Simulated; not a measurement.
# SnSe2: properties of a relaxed candidate, part 3 of 3

The task, for SnSe2: compute bands, density of states and charges, tighten the relaxation and test it by its phonons.

DFT PBE+D3(BJ), scalar-relativistic, plane waves, PAW.

## 6. Phonon dispersion

The input, input.yaml:

```yaml
crystal:
  lattice:
    - [1.9223535387, 1.109871333, 5.6964250861]
    - [-1.9223535387, 1.109871333, 5.6964250861]
    - [0.0, -2.219742666, 5.6964250861]
  atoms:
    - { symbol: Sn, position: [0.0817703753, 0.0817703753, 0.0817703753] }
    - { symbol: Se, position: [0.3148305062, 0.3148305062, 0.3148305062] }
    - { symbol: Se, position: [0.5179490285, 0.5179490285, 0.5179490285] }
basis:
  ecutwfc: 420
kpoints:
  mp_grid: { grid: [12, 12, 12] }
hamiltonian:
  xc: pbe
  dispersion: d3bj
scf:
  occupations: { method: fermi_dirac, width: 0.15 }
output:
  eigenvalues: true
phonons:
  method: dfpt
  eigenvectors: true
  qmesh: [2, 2, 2]
  temperatures: { t_max: 1000, t_step: 100 }
  qpath:
    path:
      - [[0.0, 0.0, 0.0], [-0.5, -0.5, -0.5], [-0.5, -0.19197417, -0.80802583]]
      - [[-0.19197417, 0.19197417, -0.5], [0.0, 0.0, -0.5], [0.0, 0.0, 0.0], [0.0, 0.34598708, -0.34598708]]
      - [[-0.34598708, 0.0, -0.65401292], [-0.5, 0.0, -0.5], [0.0, 0.0, 0.0]]
    npoints: 8
```

Run with:

```console
$ dft run input.yaml --threads 1 --pin off --max-ram 2560MiB --backend cpu --events-out ev --progress --plain --runs-dir out
```

What it wrote:

```text
Warning: phonons: the dynamical matrix that this run interpolates holds no multipole term above the dipole-dipole one, and a site of this crystal is no centre of inversion, so its interpolated transverse optical and acoustic branches and sound speeds can stay off near Gamma, and the density of states and the thermodynamics with them. What a run solves at a wave vector of phonons.qpoints, Gamma apart, where the deck admits one, is free of this, and under fd what a larger phonons.supercell samples
Warning: RAYON_NUM_THREADS=1 ignored (pool sized by the plan → 1); use --threads N
band count auto-derived: 29 (N_el = 46.0; filled up to band 23; 28 by the electrons, moments and atoms)
Engine: dft, x86_64-unknown-linux-gnu
Pseudopotentials: kind: paw
Pseudopotential: Sn, paw, valence charge 14, recommended cutoff 420 eV (normal), Sn.paw
Pseudopotential: Se, paw, valence charge 16, recommended cutoff 420 eV (normal), Se.paw
Functional definition: PBE
  parameter kappa = 0.804
  parameter beta = 0.06672455060314922
  exchange = pbe_x(kappa = kappa, mu = beta*pi^2/3)
  correlation = pbe_c(beta = beta)
Crystal: 3 atoms, lattice volume = 72.922 Å³
Basis set: ecut = 420 eV, 1435 PW (Γ), exchange–correlation on 90×90×90 points (8 copies of the dense FFT grid, shifted against one another)
Bands: 29, of which v1, the nominal top of the filled ones, is band 23 counted from 1 (22 counted from 0)
Symmetry: 6 space group operations
k-points: 189 of 1728 (time reversal used)
Non-local potential: Sn, projectors of the file, l = 0: 2, l = 1: 2, l = 2: 2, l = 3: 2
Non-local potential: Se, projectors of the file, l = 0: 2, l = 1: 2, l = 2: 3, l = 3: 1
PAW form: soft (Blöchl's): semilocal exchange-correlation on the pseudo side does not see the compensation charge
PAW one-centre angular grid: Sn, 590 points (default); XC on 64 Gauss nodes
PAW one-centre angular grid: Se, 590 points (default); XC on 64 Gauss nodes
Initial density: superposition of atomic densities (neutral atoms: chi_scale 0, normalization atom), corrected by the library's trained network
Initial wavefunctions: pseudopotential atomic-orbital guess
Functional: x = pbe(κ = 0.804, μ = 0.2195149727645171), c = pbe(β = 0.06672455060314922)
SCF iter   1: F=—  HF=-16963.887073 eV  |F-HF|=—  |Δ(HF+E_count)|=         —  Δρ=2.39e-3  dr2=4.65e-3  ethr=1.77e-3  ⟨swp⟩=6.3  Hψ=23486  notcnv=0
preconditioner: auto → LDOS  [metal: Δε(μ)=0.016 eV  Ē_g=16.410 eV  σ=0.150 eV  W_gap=0.03  n_scr=22 (ndim 8)  ℏωp=22.2 eV  f_vac=0.016  D(μ)=1.22/eV (n_scr^D=2)  β→1.0]
SCF iter   2: F=—  HF=-16963.886781 eV  |F-HF|=—  |Δ(HF+E_count)|=   2.92e-4  Δρ=9.38e-4  dr2=1.40e-3  ethr=1.01e-5  ⟨swp⟩=2.0  Hψ=11372  notcnv=0
SCF iter   3: F=—  HF=-16963.886332 eV  |F-HF|=—  |Δ(HF+E_count)|=   4.50e-4  Δρ=2.48e-4  dr2=5.70e-5  ethr=3.04e-6  ⟨swp⟩=2.1  Hψ=9794  notcnv=0
SCF iter   4: F=—  HF=-16963.886326 eV  |F-HF|=—  |Δ(HF+E_count)|=   5.24e-6  Δρ=6.04e-5  dr2=2.90e-6  ethr=1.24e-7  ⟨swp⟩=2.0  Hψ=9340  notcnv=0
SCF iter   5: F=—  HF=-16963.886332 eV  |F-HF|=—  |Δ(HF+E_count)|=   5.68e-6  Δρ=1.51e-5  dr2=1.87e-7  ethr=6.30e-9  ⟨swp⟩=2.0  Hψ=7977  notcnv=0
SCF iter   6: F=—  HF=-16963.886332 eV  |F-HF|=—  |Δ(HF+E_count)|=   2.60e-9  Δρ=3.43e-6  dr2=1.16e-8  ethr=4.07e-10  ⟨swp⟩=2.0  Hψ=9919  notcnv=0
SCF iter   7: F=—  HF=-16963.886332 eV  |F-HF|=—  |Δ(HF+E_count)|=   4.26e-9  Δρ=1.10e-6  dr2=1.35e-9  ethr=2.53e-11  ⟨swp⟩=2.0  Hψ=9939  notcnv=0
SCF iter   8: F=—  HF=-16963.886332 eV  |F-HF|=—  |Δ(HF+E_count)|=  1.31e-10  Δρ=2.46e-7  dr2=6.43e-11  ethr=2.94e-12  ⟨swp⟩=3.0  Hψ=10342  notcnv=0
SCF iter   9: F=-16963.886332 eV  HF=-16963.886332 eV  |F-HF|=0.00e0  |Δ(HF+E_count)|=  7.28e-12  Δρ=4.80e-8  dr2=1.81e-12  ethr=1.00e-12  ⟨swp⟩=6.0  Hψ=24978  notcnv=0
SCF 1 converged in 9 iterations: F = -16963.886332 eV  dr2 = 1.81e-12
Initial density: read from a saved state, or passed on in memory by an earlier SCF of this step, an earlier step, the calling program or the single point that the run made first
iter 1 solved again at ethr=1.29e-7 eV; its pass at ethr=3.10e-3 eV (dr2=5.93e-5 eV) is discarded
SCF iter   1: F=—  HF=-16963.886328 eV  |F-HF|=—  |Δ(HF+E_count)|=         —  Δρ=8.83e-7  dr2=3.77e-10  ethr=1.29e-7  ⟨swp⟩=3.0  Hψ=35938  notcnv=0
eigensolver tolerance schedule: the retry pair's looser diagonalisation over-reported the residual by 157529.11 of it (diagonalisation noise at an unbounded share of the residual, at the tolerance the schedule requests for it); recorded, not acted on — ethr = c·dr2/N_el stays at c = 1.0e-1
preconditioner: auto → LDOS  [metal: Δε(μ)=0.011 eV  Ē_g=16.431 eV  σ=0.150 eV  W_gap=0.02  n_scr=22 (ndim 8)  ℏωp=22.2 eV  f_vac=0.017  D(μ)=1.23/eV (n_scr^D=2)  β→1.0]
SCF iter   2: F=—  HF=-16963.886332 eV  |F-HF|=—  |Δ(HF+E_count)|=   4.25e-6  Δρ=9.00e-7  dr2=4.03e-10  ethr=1.00e-12  ⟨swp⟩=3.9  Hψ=14828  notcnv=0
SCF iter   3: F=—  HF=-16963.886332 eV  |F-HF|=—  |Δ(HF+E_count)|=  1.27e-10  Δρ=4.48e-7  dr2=1.10e-10  ethr=1.00e-12  ⟨swp⟩=2.8  Hψ=9545  notcnv=0
SCF iter   4: F=—  HF=-16963.886332 eV  |F-HF|=—  |Δ(HF+E_count)|=  7.28e-12  Δρ=3.40e-7  dr2=5.73e-11  ethr=1.00e-12  ⟨swp⟩=1.0  Hψ=5481  notcnv=0
SCF iter   5: F=—  HF=-16963.886332 eV  |F-HF|=—  |Δ(HF+E_count)|=  1.46e-11  Δρ=2.06e-7  dr2=2.00e-11  ethr=1.00e-12  ⟨swp⟩=1.0  Hψ=5481  notcnv=0
SCF iter   6: F=-16963.886332 eV  HF=-16963.886332 eV  |F-HF|=3.64e-12  |Δ(HF+E_count)|=  3.64e-12  Δρ=9.57e-8  dr2=4.53e-12  ethr=1.00e-12  ⟨swp⟩=2.0  Hψ=10585  notcnv=0
SCF 2 converged in 6 iterations: F = -16963.886332 eV  dr2 = 4.53e-12
phonons: the bands overlap, so this run is a metal and interpolates without the dipole-dipole term. If the crystal is really an insulator or semiconductor, its LO-TO splitting is missing
NSCF: frozen V_eff on 189 k-points
WARN: eigensolver did not converge in 4 slots of this pass, the one above among them; of largest residual over every band (k=145): 1 band(s) unlocked (lowest unlocked band 28, counted from 0; max residual 1.34e-3 eV among the unlocked bands, 1.34e-3 eV over every band); of lowest unlocked band (k=1): band 28
NSCF: frozen V_eff on 476 k-points
DFPT response loops at q = (0, 0, 0) (fractional): preconditioner auto → Kerker (q_TF=auto, 2.527 Å⁻¹) (partly filled bands, converged f_vac=0.017); β = 1.00, the filter's whole step (`scf.mixing.beta` (0.50) is not read by the response loops under this deck's `scf.mixing.preconditioner`; to damp them name `kerker` or `kerker_dos`, under which they read `scf.mixing.beta`, and type it under 1.00, their step now; both keys bind the ground state too); Broyden in place of MSR1
the response loops of the zone centre start from zero, take more passes and end by a threshold: the memory limit or budget leaves too little room for the subspace of the ground state's own states beside the solves, or none could be made (phonons.method)
```

It took 24 min on 1 thread of Intel Xeon at 2.70GHz, shared host.

The run hit its time limit, so its numbers aren't used.

## 7. Linear response at Γ

Changes to input.yaml since step 6:

```diff
@@ -23,9 +23 @@
   eigenvectors: true
-  qmesh: [2, 2, 2]
-  temperatures: { t_max: 1000, t_step: 100 }
-  qpath:
-    path:
-      - [[0.0, 0.0, 0.0], [-0.5, -0.5, -0.5], [-0.5, -0.19197417, -0.80802583]]
-      - [[-0.19197417, 0.19197417, -0.5], [0.0, 0.0, -0.5], [0.0, 0.0, 0.0], [0.0, 0.34598708, -0.34598708]]
-      - [[-0.34598708, 0.0, -0.65401292], [-0.5, 0.0, -0.5], [0.0, 0.0, 0.0]]
-    npoints: 8
```

Run with:

```console
$ dft run input.yaml --threads 1 --pin off --max-ram 2560MiB --backend cpu --events-out ev --progress --plain --runs-dir out
```

What it wrote:

```text
Warning: RAYON_NUM_THREADS=1 ignored (pool sized by the plan → 1); use --threads N
band count auto-derived: 29 (N_el = 46.0; filled up to band 23; 28 by the electrons, moments and atoms)
[... 9 set-up lines as earlier in the session ...]
Crystal: 3 atoms, lattice volume = 72.922 Å³
Basis set: ecut = 420 eV, 1435 PW (Γ), exchange–correlation on 90×90×90 points (8 copies of the dense FFT grid, shifted against one another)
Bands: 29, of which v1, the nominal top of the filled ones, is band 23 counted from 1 (22 counted from 0)
[... 1 set-up line as earlier in the session ...]
k-points: 476 of 1728 (irreducible under 2 space group operations, time reversal used)
[... 8 set-up lines as earlier in the session ...]
SCF iter   1: F=—  HF=-16963.887051 eV  |F-HF|=—  |Δ(HF+E_count)|=         —  Δρ=2.39e-3  dr2=4.64e-3  ethr=1.77e-3  ⟨swp⟩=6.3  Hψ=59237  notcnv=0
preconditioner: auto → LDOS  [metal: Δε(μ)=0.016 eV  Ē_g=16.410 eV  σ=0.150 eV  W_gap=0.03  n_scr=22 (ndim 8)  ℏωp=22.2 eV  f_vac=0.016  D(μ)=1.22/eV (n_scr^D=2)  β→1.0]
SCF iter   2: F=—  HF=-16963.886781 eV  |F-HF|=—  |Δ(HF+E_count)|=   2.70e-4  Δρ=9.36e-4  dr2=1.39e-3  ethr=1.01e-5  ⟨swp⟩=2.0  Hψ=28633  notcnv=0
SCF iter   3: F=—  HF=-16963.886332 eV  |F-HF|=—  |Δ(HF+E_count)|=   4.49e-4  Δρ=2.48e-4  dr2=5.70e-5  ethr=3.03e-6  ⟨swp⟩=2.1  Hψ=24662  notcnv=0
SCF iter   4: F=—  HF=-16963.886327 eV  |F-HF|=—  |Δ(HF+E_count)|=   4.85e-6  Δρ=6.04e-5  dr2=2.90e-6  ethr=1.24e-7  ⟨swp⟩=2.0  Hψ=23517  notcnv=0
SCF iter   5: F=—  HF=-16963.886332 eV  |F-HF|=—  |Δ(HF+E_count)|=   4.76e-6  Δρ=1.50e-5  dr2=1.86e-7  ethr=6.31e-9  ⟨swp⟩=2.0  Hψ=20075  notcnv=0
SCF iter   6: F=—  HF=-16963.886332 eV  |F-HF|=—  |Δ(HF+E_count)|=   2.43e-9  Δρ=3.42e-6  dr2=1.16e-8  ethr=4.05e-10  ⟨swp⟩=2.0  Hψ=24968  notcnv=0
SCF iter   7: F=—  HF=-16963.886332 eV  |F-HF|=—  |Δ(HF+E_count)|=   4.21e-9  Δρ=1.09e-6  dr2=1.35e-9  ethr=2.53e-11  ⟨swp⟩=2.0  Hψ=25040  notcnv=0
SCF iter   8: F=—  HF=-16963.886332 eV  |F-HF|=—  |Δ(HF+E_count)|=  1.27e-10  Δρ=2.46e-7  dr2=6.42e-11  ethr=2.93e-12  ⟨swp⟩=3.0  Hψ=26013  notcnv=0
SCF iter   9: F=-16963.886332 eV  HF=-16963.886332 eV  |F-HF|=0.00e0  |Δ(HF+E_count)|=  7.28e-12  Δρ=4.80e-8  dr2=1.81e-12  ethr=1.00e-12  ⟨swp⟩=6.0  Hψ=62947  notcnv=0
SCF 1 converged in 9 iterations: F = -16963.886332 eV  dr2 = 1.81e-12
DFPT response loops at Γ: preconditioner auto → Kerker (q_TF=auto, 2.527 Å⁻¹) (partly filled bands, converged f_vac=0.017); β = 1.00, the filter's whole step (`scf.mixing.beta` (0.50) is not read by the response loops under this deck's `scf.mixing.preconditioner`; to damp them name `kerker` or `kerker_dos`, under which they read `scf.mixing.beta`, and type it under 1.00, their step now; both keys bind the ground state too); Broyden in place of MSR1
the response loops of the zone centre start from zero, take more passes and end by a threshold: the memory limit or budget leaves too little room for the subspace of the ground state's own states beside the solves, or none could be made (phonons.method)
```

Wall time 8 min (1 thread of Intel Xeon at 2.70GHz, shared host).

Time ran out before the run ended; nothing from it is used below.

## 8. Results

What follows sums up all 3 parts.

| quantity | value |
| --- | --- |
| gap | none (metal) |
| states at the Fermi level | 1.05 per eV per cell |
| Bader charges | Sn +1.01, Se -0.51 to -0.50 e |

What this shows: It comes out metallic. Of the projected weight within 0.25 eV of the Fermi level, the largest part is Se 4p (76 %). Charge transfer between the atoms is strong (Bader charges up to 1.0 e).
